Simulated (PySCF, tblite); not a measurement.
# C4H10AsBO: geometry, infrared bands and NMR shifts

Aim: predict the infrared bands and NMR shifts of C4H10AsBO (`C=C[BH2-][AsH2+]CC=O`).

Computed with tblite 0.8.0 and PySCF 2.14.0, with density-fitted response routines of our own, on a single molecule in the gas phase. Atoms are numbered from 0 throughout.

### 1 The molecule as given

17 atoms, charge 0, multiplicity 1; geometry from: force field or distance geometry start.

Bonds of the start (Å): C0–C1 1.33, C1–B2 1.59, B2–As3 2.02, As3–C4 1.96, C4–C5 1.49, C5–O6 1.23, C0–H7 1.09, C0–H8 1.08, C1–H9 1.09, B2–H10 1.21, B2–H11 1.19, As3–H12 1.57, As3–H13 1.58, C4–H14 1.13, C4–H15 1.11, C5–H16 1.10.

### 2 Geometry optimisation with GFN2-xTB

The job: settings as JSON, then the geometry in Å.

```
{"job": {"kind": "relax", "xc": "GFN2-xTB", "basis": "xTB"}, "charge": 0, "multiplicity": 1}
C     -2.892400     0.102300     0.901800
C     -2.057600     1.039900     0.462900
B     -0.930000     0.680100    -0.594700
As     0.281800    -0.832100    -0.018500
C      2.172100    -0.339700    -0.164100
C      2.803600    -0.070300     1.154900
O      3.032000    -1.030500     1.881400
H     -3.677000     0.283400     1.634500
H     -2.781500    -0.896000     0.495600
H     -2.171900     2.036400     0.892400
H     -1.502600     0.442800    -1.634800
H     -0.305200     1.671200    -0.783600
H     -0.009200    -2.046200    -0.972900
H     -0.084100    -1.360900     1.421900
H      2.312800     0.540500    -0.864400
H      2.748900    -1.167700    -0.614800
H      3.053200     0.958800     1.442100
```

Command:

```bash
$ OMP_NUM_THREADS=1 python probes_run.py task.json out
```

This one command runs all jobs of the session in turn.

**Question.** This job is followed by: GFN2-xTB harmonic vibrations, gas phase; GIAO PBE0/pcSseg-1 NMR shielding, non-relativistic, gas phase. Predict these results of the whole session: strongest single infrared mode (GFN2-xTB); zero-point energy (GFN2-xTB); 13C shifts against TMS (PBE0/pcSseg-1); 1H shifts against TMS (PBE0/pcSseg-1, means over atoms taken as alike); 11B shifts against BF3·OEt2 (PBE0/pcSseg-1); 75As shifts against AsH3 (PBE0/pcSseg-1); 17O shifts against H2O (PBE0/pcSseg-1).

**Answer**, as computed:

| quantity | value |
| --- | --- |
| strongest single infrared mode (GFN2-xTB) | 1982 cm⁻¹, 584 km/mol |
| zero-point energy (GFN2-xTB) | 76.3 kcal/mol |
| 13C shifts against TMS (PBE0/pcSseg-1) | 204.8, 157.0, 124.5, 40.3 ppm |
| 1H shifts against TMS (PBE0/pcSseg-1, means over atoms taken as alike) | 10.13, 6.93, 5.34, 4.90, 4.29, 3.15, 3.02 ppm |
| 11B shifts against BF3·OEt2 (PBE0/pcSseg-1) | -18.9 ppm |
| 75As shifts against AsH3 (PBE0/pcSseg-1) | 384 ppm |
| 17O shifts against H2O (PBE0/pcSseg-1) | 717.3 ppm |

The optimisation took 145 steps and gained 1.075 eV; among the close pairs (by a distance rule), B2–As3 changed most, from 2.022 to 2.111 Å. All 45 modes are real, so the xTB geometry is a minimum. The strongest single mode, at 1982 cm⁻¹, moves mainly H12. GFN2-xTB is a fitted tight-binding method: band positions and strengths are rough. Its intensities can rank the bands wrongly. The most deshielded carbon is C5 (aldehyde carbonyl carbon), at 204.8 ppm: low-lying n→π* states of the double bond to the heteroatom give a large paramagnetic term (-264 ppm). The most deshielded hydrogen is H16 (hydrogen on an aldehyde carbonyl carbon), at 10.13 ppm: the C=O anisotropy and electron withdrawal place aldehyde protons far downfield. At PBE0/pcSseg-1: The largest span, 1342 ppm, is at O6, where the paramagnetic term is -787 ppm. Spin-orbit coupling is left out, which matters for shieldings and couplings at and beside the heavy atoms.

Wall-clock with 17 atoms in the input: PBE0/pcSseg-1 NMR shielding in PySCF, 31 s, on one thread of Arm Neoverse V2. The hosts were shared with other jobs, which can slow a run.
